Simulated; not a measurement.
# CH4OSSi: molecular dynamics, part 2 of 2

Purpose: to follow the molecule's vibrations and see whether its bonds hold. The start is relaxed first. Runs: 100 steps of 3 fs at constant energy, with velocities drawn for 50 K; 100 steps of 0.5 fs under a Langevin thermostat at 300 K; 100 steps of 0.25 fs at constant energy, with velocities drawn for 500 K. SMILES of the start: O=C([SiH3])S.

RKS B3LYP-D4/def2-SVP. Earlier steps stand in the parts before.

## (10) Frames from the trajectory

Extended XYZ, with forces in eV/Å:

```xyz
8
time_fs=6.0 T=171 dE=0.1107
O    -1.221   -0.365    1.319    0.694   -0.505   -0.674
C    -0.425   -0.479    0.400   -0.723    1.444    0.652
Si    0.503    1.098   -0.296    0.054   -0.924   -0.270
S    -0.094   -1.998   -0.464   -0.178   -0.437    0.269
H     0.135    1.121   -1.772    0.322    0.188    0.465
H     0.007    2.280    0.443    0.080    0.103   -0.010
H     1.961    0.769   -0.054   -0.318    0.396   -0.224
H    -0.926   -2.654    0.387    0.068   -0.265   -0.207
8
time_fs=12.5 T=301 dE=0.1364
O    -1.204   -0.376    1.296   -0.709   -0.228    1.125
C    -0.408   -0.476    0.412    0.313    0.948   -0.932
Si    0.478    1.062   -0.332    0.178   -0.127    0.742
S    -0.098   -2.000   -0.466   -0.287   -0.697    0.455
H     0.136    0.984   -1.750    0.054    0.258   -0.563
H     0.030    2.287    0.381   -0.114    0.002   -0.168
H     1.912    0.846   -0.046    0.322    0.081   -0.224
H    -0.943   -2.616    0.418    0.243   -0.238   -0.436
8
time_fs=19.0 T=458 dE=0.1840
O    -1.203   -0.383    1.286   -0.890    0.065    1.595
C    -0.381   -0.459    0.433    0.009   -0.504   -1.362
Si    0.435    1.031   -0.372    1.695   -0.089   -0.663
S    -0.094   -2.009   -0.481    0.348   -0.107    0.021
H     0.212    0.829   -1.854   -0.075    0.375    0.398
H    -0.024    2.248    0.270   -0.488    0.606    0.040
H     1.934    0.970   -0.128   -0.412   -0.049   -0.127
H    -0.906   -2.687    0.346   -0.185   -0.296    0.098
8
time_fs=25.0 T=259 dE=0.2665
O    -1.216   -0.387    1.292    1.089    0.298   -0.343
C    -0.358   -0.442    0.425   -2.531   -1.960    1.146
Si    0.414    1.002   -0.394    0.279    2.135   -0.804
S    -0.091   -2.011   -0.470    0.325   -0.256    0.034
H     0.206    0.773   -1.851   -0.208    0.161   -0.026
H    -0.180    2.307    0.125    0.123   -0.637   -0.262
H     1.855    1.057   -0.244    0.803   -0.074    0.300
H    -0.901   -2.790    0.305    0.121    0.332   -0.045
8
time_fs=31.0 T=415 dE=0.2259
O    -1.228   -0.387    1.267   -0.538    0.374    1.248
C    -0.394   -0.469    0.416   -0.644   -1.161   -0.324
Si    0.399    0.993   -0.420    1.336    1.137   -1.494
S    -0.090   -2.007   -0.450    0.724   -0.528   -0.593
H     0.179    0.800   -1.902    0.084   -0.108    0.297
H    -0.310    2.224   -0.089   -0.248    0.379    0.423
H     1.898    1.177   -0.240   -0.526   -0.230    0.180
H    -0.839   -2.849    0.292   -0.187    0.137    0.263
8
time_fs=37.5 T=283 dE=0.1565
O    -1.259   -0.395    1.269   -0.367    0.203    0.949
C    -0.447   -0.491    0.397   -0.138    0.081   -0.391
Si    0.383    1.014   -0.468   -0.206    0.785   -0.308
S    -0.103   -1.999   -0.459    0.492   -0.954   -0.451
H     0.164    0.824   -1.907    0.028   -0.234   -0.454
H    -0.415    2.226   -0.139    0.110   -0.011    0.301
H     1.835    1.232   -0.279    0.137   -0.136    0.302
H    -0.787   -2.881    0.320   -0.056    0.265    0.050
8
time_fs=44.0 T=371 dE=0.1115
O    -1.282   -0.398    1.319    1.046   -0.289   -0.898
C    -0.493   -0.504    0.394   -0.717    0.985    0.640
Si    0.369    1.045   -0.504   -0.450   -0.847    0.012
S    -0.104   -2.004   -0.480   -0.082   -0.788    0.260
H     0.221    0.704   -1.954    0.061    0.249    0.078
H    -0.421    2.190   -0.068   -0.254    0.510   -0.004
H     1.791    1.244   -0.176    0.273   -0.095    0.140
H    -0.763   -2.876    0.352    0.122    0.275   -0.228
8
time_fs=50.0 T=169 dE=0.2217
O    -1.295   -0.412    1.353    0.535   -0.315   -0.394
C    -0.542   -0.501    0.414    0.060    0.895   -0.315
Si    0.344    1.045   -0.520   -0.937    0.395    1.684
S    -0.105   -2.010   -0.492    0.207    0.178   -0.125
H     0.309    0.631   -1.937   -0.062    0.339   -0.285
H    -0.486    2.284    0.004    0.684   -0.962   -0.870
H     1.755    1.216   -0.047   -0.140   -0.105   -0.106
H    -0.673   -2.885    0.336   -0.348   -0.423    0.410
```

On run 2: Against a set 300 K the second half averages 279 K with a spread of 50 K. The bonding pattern survives the run.

## (11) Run 3

100 steps of 0.25 fs at constant energy, with velocities drawn for 500 K, from the relaxed start. H is given a mass of 10 u.

File input.yaml:

```yaml
crystal:
  periodic: [false, false, false]
  atoms:
    - { symbol: O, position_ang: [-1.227801, -0.373297, 1.32018] }
    - { symbol: C, position_ang: [-0.450272, -0.442507, 0.403948] }
    - { symbol: Si, position_ang: [0.517466, 1.099396, -0.278583] }
    - { symbol: S, position_ang: [-0.082588, -1.997248, -0.459713] }
    - { symbol: H, position_ang: [0.166475, 1.287179, -1.714039] }
    - { symbol: H, position_ang: [0.111927, 2.275624, 0.531976] }
    - { symbol: H, position_ang: [1.979053, 0.838507, -0.157304] }
    - { symbol: H, position_ang: [-0.92216, -2.744854, 0.297835] }
basis:
  gaussian: { orbitals: def2-SVP }
hamiltonian:
  xc: b3lyp
  dispersion: d4
md:
  timestep: 0.25
  n_steps: 100
  ensemble: nve
  temperature: 500.0
  initial_velocities: maxwell_boltzmann
  seed: 745123
  masses: [{ species: H, mass: 10.0 }]
scf:
  lower_state_search: "off"
```

Run with:

```
$ dft run input.yaml --threads 1 --pin off --max-ram 2048MiB --backend cpu --events-out ev --progress --plain --runs-dir out
```

Output (excerpt; [...] marks lines left out):

```text
Warning: RAYON_NUM_THREADS=1 ignored (pool sized by the plan → 1); use --threads N
[...]
Functional definition: B3LYP
[...]
876 factors; integrals over basis functions are off by at most 2.2e-4 eV
[...]
mean field -21854.50196402 eV, -803.1381336642 hartree, gradient 4.3e-6 eV, S^2 0.000000; 0 other end points of the search recorded, 0 dependent functions left out
[...]
reference -21854.50219046 eV, -803.1381419857 hartree; 24, 24 occupied and 60, 60 virtual orbitals, 876 factors
md step     0: t =     0.00 fs  T =   500.0 K  F+E_penalty+E_count = -21854.79188395 eV  E_kin = 0.387780 eV  conserved = -21854.40410395 eV  (15 SCF iters)
[...]
md step    12: t =     3.00 fs  T =   461.3 K  F+E_penalty+E_count = -21854.76185994 eV  E_kin = 0.357774 eV  conserved = -21854.40408624 eV  (15 SCF iters)
[...]
md step    24: t =     6.00 fs  T =   386.1 K  F+E_penalty+E_count = -21854.70347849 eV  E_kin = 0.299408 eV  conserved = -21854.40407053 eV  (15 SCF iters)
[...]
md step    36: t =     9.00 fs  T =   319.7 K  F+E_penalty+E_count = -21854.65199917 eV  E_kin = 0.247936 eV  conserved = -21854.40406328 eV  (15 SCF iters)
[...]
md step    48: t =    12.00 fs  T =   287.9 K  F+E_penalty+E_count = -21854.62735940 eV  E_kin = 0.223306 eV  conserved = -21854.40405351 eV  (15 SCF iters)
md step    49: t =    12.25 fs  T =   287.8 K  F+E_penalty+E_count = -21854.62727643 eV  E_kin = 0.223223 eV  conserved = -21854.40405351 eV  (15 SCF iters)
```

## (12) The output, continued: dynamics from the start

The log, continued (excerpt; [...] marks lines left out):

```text
md step    50: t =    12.50 fs  T =   288.1 K  F+E_penalty+E_count = -21854.62753056 eV  E_kin = 0.223477 eV  conserved = -21854.40405372 eV  (15 SCF iters)
[...]
md step    62: t =    15.50 fs  T =   320.1 K  F+E_penalty+E_count = -21854.65232199 eV  E_kin = 0.248251 eV  conserved = -21854.40407149 eV  (15 SCF iters)
[...]
md step    74: t =    18.50 fs  T =   361.4 K  F+E_penalty+E_count = -21854.68438722 eV  E_kin = 0.280297 eV  conserved = -21854.40409006 eV  (15 SCF iters)
[...]
md step    86: t =    21.50 fs  T =   366.0 K  F+E_penalty+E_count = -21854.68793947 eV  E_kin = 0.283860 eV  conserved = -21854.40407915 eV  (14 SCF iters)
[...]
md step    98: t =    24.50 fs  T =   354.7 K  F+E_penalty+E_count = -21854.67915042 eV  E_kin = 0.275074 eV  conserved = -21854.40407626 eV  (14 SCF iters)
[...]
Total energy: -21854.67788380 eV, -803.1445985970 hartree
Atom 0 at    -1.051824    -0.466431     1.448037 Å, force    -0.755533     0.193271     0.812212 eV/Å
Atom 1 at    -0.454765    -0.465697     0.413694 Å, force     0.596873     0.366576    -0.331435 eV/Å
Atom 2 at     0.456649     1.086713    -0.298114 Å, force     0.724504     0.826920     0.646266 eV/Å
Atom 3 at    -0.120413    -1.963651    -0.491842 Å, force     0.244092    -0.181253    -0.825855 eV/Å
Atom 4 at     0.344835     1.222087    -1.760457 Å, force    -0.132299    -0.099439    -0.299869 eV/Å
Atom 5 at     0.052725     2.404691     0.370460 Å, force    -0.004514    -0.772930    -0.237602 eV/Å
Atom 6 at     1.914160     0.823203     0.043014 Å, force    -0.421298     0.092469    -0.132312 eV/Å
Atom 7 at    -0.960504    -2.688758     0.247045 Å, force    -0.251825    -0.425614     0.368596 eV/Å
Dipole moment:     0.064550    -0.007007    -0.237487 e Å
Checks for a lower state left out: stability, starts, cluster_reference, orbital_swaps, neighbouring_geometries, increment
```

Wall time 5.8 min (1 thread of an Arm CPU, shared host); peak memory 0.17 GiB.

## (13) What the atoms did

The trajectory, every 4 steps (energies from step 0):

| time (fs) | T (K) | potential energy change (meV/atom) | total energy change (meV/atom) |
| --- | --- | --- | --- |
| 0.0 | 500 | 0.0 | 0.00 |
| 1.0 | 495 | 0.5 | 0.00 |
| 2.0 | 481 | 1.8 | 0.00 |
| 3.0 | 461 | 3.8 | 0.00 |
| 4.0 | 437 | 6.1 | 0.00 |
| 5.0 | 412 | 8.6 | 0.00 |
| 6.0 | 386 | 11.1 | 0.00 |
| 7.0 | 362 | 13.4 | 0.00 |
| 8.0 | 339 | 15.6 | 0.00 |
| 9.0 | 320 | 17.5 | 0.01 |
| 10.0 | 304 | 19.0 | 0.01 |
| 11.0 | 293 | 20.1 | 0.01 |
| 12.0 | 288 | 20.6 | 0.01 |
| 13.0 | 290 | 20.4 | 0.01 |
| 14.0 | 299 | 19.5 | 0.01 |
| 15.0 | 312 | 18.2 | 0.00 |
| 16.0 | 328 | 16.7 | 0.00 |
| 17.0 | 344 | 15.1 | 0.00 |
| 18.0 | 357 | 13.9 | 0.00 |
| 19.0 | 365 | 13.1 | 0.00 |
| 20.0 | 368 | 12.8 | 0.00 |
| 21.0 | 367 | 12.9 | 0.00 |
| 22.0 | 364 | 13.2 | 0.00 |
| 23.0 | 360 | 13.5 | 0.00 |
| 24.0 | 357 | 13.9 | 0.00 |
| 25.0 | 353 | 14.3 | 0.00 |

time (fs), T (K) and a bar:
```
      0.0        500 ##############################
      1.0        495 #############################
      2.2        477 ###########################
      3.2        456 ########################
      4.2        431 ####################
      5.5        399 ################
      6.5        374 ############
      7.5        350 #########
      8.8        324 #####
      9.8        307 ###
     10.8        295 #
     12.0        288 
     13.0        290 
     14.2        302 ##
     15.2        316 ####
     16.2        332 ######
     17.5        351 #########
     18.5        361 ##########
     19.5        367 ###########
     20.8        368 ###########
     21.8        365 ###########
     22.8        361 ##########
     24.0        357 ##########
     25.0        353 #########
```

## (14) Positions and forces

Extended XYZ, with forces in eV/Å:

```xyz
8
time_fs=3.0 T=461 dE=0.0300
O    -1.196   -0.392    1.327   -0.764    0.200    0.834
C    -0.455   -0.438    0.394    0.606   -0.151   -0.459
Si    0.511    1.101   -0.272   -0.143   -0.272   -0.536
S    -0.086   -1.986   -0.459   -0.134   -0.378   -0.092
H     0.189    1.280   -1.716   -0.010    0.003   -0.006
H     0.116    2.270    0.496   -0.199    0.460    0.356
H     1.950    0.842   -0.137    0.414   -0.087    0.062
H    -0.937   -2.748    0.297    0.230    0.226   -0.159
8
time_fs=6.2 T=380 dE=0.0932
O    -1.166   -0.412    1.340   -0.833    0.358    0.860
C    -0.456   -0.434    0.380    0.510   -0.302   -0.114
Si    0.504    1.101   -0.267   -0.256   -0.495   -1.010
S    -0.090   -1.976   -0.459   -0.207   -0.684   -0.249
H     0.214    1.272   -1.718   -0.023    0.003   -0.031
H     0.118    2.269    0.460   -0.391    0.887    0.666
H     1.922    0.844   -0.115    0.803   -0.174    0.131
H    -0.950   -2.750    0.294    0.397    0.406   -0.253
8
time_fs=9.5 T=311 dE=0.1465
O    -1.141   -0.429    1.357   -0.339    0.483    0.112
C    -0.453   -0.433    0.365   -0.130   -0.440    0.925
Si    0.497    1.100   -0.265   -0.267   -0.505   -1.213
S    -0.095   -1.968   -0.460   -0.197   -0.863   -0.449
H     0.238    1.263   -1.720   -0.041    0.000   -0.091
H     0.117    2.277    0.430   -0.496    1.060    0.793
H     1.902    0.845   -0.091    1.011   -0.223    0.179
H    -0.960   -2.747    0.288    0.459    0.489   -0.256
8
time_fs=12.5 T=288 dE=0.1644
O    -1.120   -0.442    1.374   -0.034    0.555   -0.403
C    -0.451   -0.435    0.358   -0.516   -0.472    1.598
Si    0.488    1.097   -0.267   -0.167   -0.296   -1.093
S    -0.100   -1.962   -0.462   -0.129   -0.924   -0.641
H     0.261    1.256   -1.723   -0.063   -0.008   -0.179
H     0.111    2.293    0.410   -0.487    0.913    0.715
H     1.893    0.843   -0.067    0.975   -0.221    0.190
H    -0.965   -2.740    0.281    0.420    0.453   -0.187
8
time_fs=15.5 T=320 dE=0.1396
O    -1.099   -0.452    1.389   -0.175    0.550   -0.234
C    -0.452   -0.441    0.362   -0.372   -0.341    1.457
Si    0.480    1.093   -0.273    0.023    0.038   -0.726
S    -0.105   -1.959   -0.465   -0.023   -0.888   -0.809
H     0.282    1.248   -1.728   -0.088   -0.023   -0.278
H     0.101    2.317    0.397   -0.395    0.533    0.500
H     1.891    0.840   -0.042    0.730   -0.176    0.159
H    -0.966   -2.730    0.273    0.300    0.305   -0.068
8
time_fs=18.8 T=363 dE=0.1060
O    -1.078   -0.459    1.405   -0.699    0.458    0.601
C    -0.456   -0.450    0.378    0.245   -0.061    0.496
Si    0.471    1.089   -0.281    0.281    0.405   -0.193
S    -0.111   -1.959   -0.471    0.107   -0.732   -0.926
H     0.305    1.240   -1.735   -0.113   -0.045   -0.363
H     0.087    2.348    0.386   -0.250    0.018    0.209
H     1.897    0.835   -0.013    0.325   -0.093    0.080
H    -0.965   -2.715    0.262    0.104    0.050    0.096
8
time_fs=22.0 T=364 dE=0.1053
O    -1.062   -0.464    1.424   -1.047    0.320    1.232
C    -0.458   -0.459    0.398    0.741    0.215   -0.405
Si    0.463    1.087   -0.291    0.537    0.683    0.312
S    -0.116   -1.961   -0.481    0.214   -0.469   -0.939
H     0.326    1.231   -1.747   -0.128   -0.072   -0.378
H     0.070    2.380    0.378   -0.109   -0.452   -0.057
H     1.907    0.829    0.016   -0.100    0.004   -0.028
H    -0.962   -2.700    0.253   -0.108   -0.229    0.262
8
time_fs=25.0 T=353 dE=0.1142
O    -1.052   -0.466    1.448   -0.755    0.193    0.812
C    -0.455   -0.466    0.414    0.597    0.367   -0.331
Si    0.457    1.087   -0.298    0.725    0.827    0.646
S    -0.120   -1.964   -0.492    0.244   -0.181   -0.826
H     0.345    1.222   -1.760   -0.132   -0.099   -0.300
H     0.053    2.405    0.370   -0.004   -0.773   -0.238
H     1.914    0.823    0.043   -0.421    0.092   -0.132
H    -0.961   -2.689    0.247   -0.252   -0.426    0.369
```

Reading of run 3. The temperature starts at 500 K and averages 343 K in the second half, where it ranges from 288 to 368 K. The total energy strays from its start by at most 0.01 meV/atom, under 0.1 % of the mean kinetic energy, so a step of 0.25 fs is short enough over this time. The bonding pattern survives the run.

## (15) Results

This closing draws on all 2 parts.

| quantity | value |
| --- | --- |
| relaxation of the start | 5 moves, 0.186 eV lower |
| run 1: length | 100 steps of 3 fs |
| run 1: temperature, first and last step | 50 and 28 K |
| run 1: temperature, second half | mean 48 K, from 22 to 81 K |
| run 1: potential energy, second half | +0 meV/atom from this run's first step |
| run 1: largest change of the total energy | 0.46 meV/atom |
| run 1: bonds formed or broken | 0 |
| run 2: length | 100 steps of 0.5 fs |
| run 2: temperature, first and last step | 262 and 169 K |
| run 2: temperature, second half | mean 279 K, from 169 to 434 K |
| run 2: potential energy, second half | +24 meV/atom from this run's first step |
| run 2: bonds formed or broken | 0 |
| run 3: length | 100 steps of 0.25 fs |
| run 3: temperature, first and last step | 500 and 353 K |
| run 3: temperature, second half | mean 343 K, from 288 to 368 K |
| run 3: potential energy, second half | +15 meV/atom from this run's first step |
| run 3: largest change of the total energy | 0.01 meV/atom |
| run 3: bonds formed or broken | 0 |

Mean temperatures of the second halves: 48 K, 279 K, 343 K. No bond formed or broke in any run. Averages from a run of 25 fs with 8 atoms are rough.
